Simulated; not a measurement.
# CaAl2Os2 (element-swapped structure): how the settings move a single-point run

Computed with an electronic-structure code (reference: DFT PBEsol, plane waves, PAW, scalar-relativistic, no spin polarisation, unless a step's input says otherwise).

## Step 1: The structure to begin with

It takes space group I4/mmm (No. 139, tetragonal). Conventional cell: a = 4.234 Å, b = 4.234 Å, c = 10.901 Å, α = 90.00°, β = 90.00°, γ = 90.00°. Os (site symmetry 4mm) is surrounded by 1 Os at 2.45 Å and 4 Al at 2.59 Å. Around Ca (site symmetry 4/mmm) lie 8 Os at 3.23 Å and 8 Al at 3.45 Å. Al (site symmetry -4m2) has 4 Os at 2.59 Å as nearest neighbours.

Structure file:

```xyz
5
Lattice="0.0000 4.2337 0.0000 4.2337 0.0000 0.0000 2.1168 2.1168 -5.4505" Properties=species:S:1:pos:R:3 pbc="T T T"
Os    2.1168    2.1168   -1.2245
Os    4.2337    4.2337   -4.2260
Ca    0.0000    0.0000    0.0000
Al    2.1168    4.2337   -2.7252
Al    4.2337    2.1168   -2.7252
```

## Step 2: Baseline

Contents of input.yaml:

```yaml
crystal:
  lattice:
    - [0.0, 4.233693, 0.0]
    - [4.233693, 0.0, 0.0]
    - [2.116846, 2.116846, -5.450459]
  atoms:
    - { symbol: Os, position: [0.38767, 0.38767, 0.22466] }
    - { symbol: Os, position: [0.61233, 0.61233, 0.77534] }
    - { symbol: Ca, position: [0.0, 0.0, 0.0] }
    - { symbol: Al, position: [0.75, 0.25, 0.5] }
    - { symbol: Al, position: [0.25, 0.75, 0.5] }
  symmetry: { tolerance: 0.0003 }
kpoints:
  mp_grid: { grid: [5, 5, 5], shift: [0, 0, 0] }
magnetization:
  spin_polarized: false
scf:
  occupations: { method: gaussian, width: 0.1278 }
hamiltonian:
  pseudopotentials: { kind: paw }
  xc: pbesol
basis:
  ecutwfc: 420
output:
  forces: true
  stress: true
  eigenvalues: true
```

Started as:

```console
$ dft run input.yaml --threads 1 --pin off --max-ram 2560MiB --backend cpu --events-out ev --progress --plain --runs-dir out
```

Q: Estimate wall time and peak memory on 1 thread of Arm Neoverse V2, shared host.

About 3 s, with a peak of 0.35 GiB.
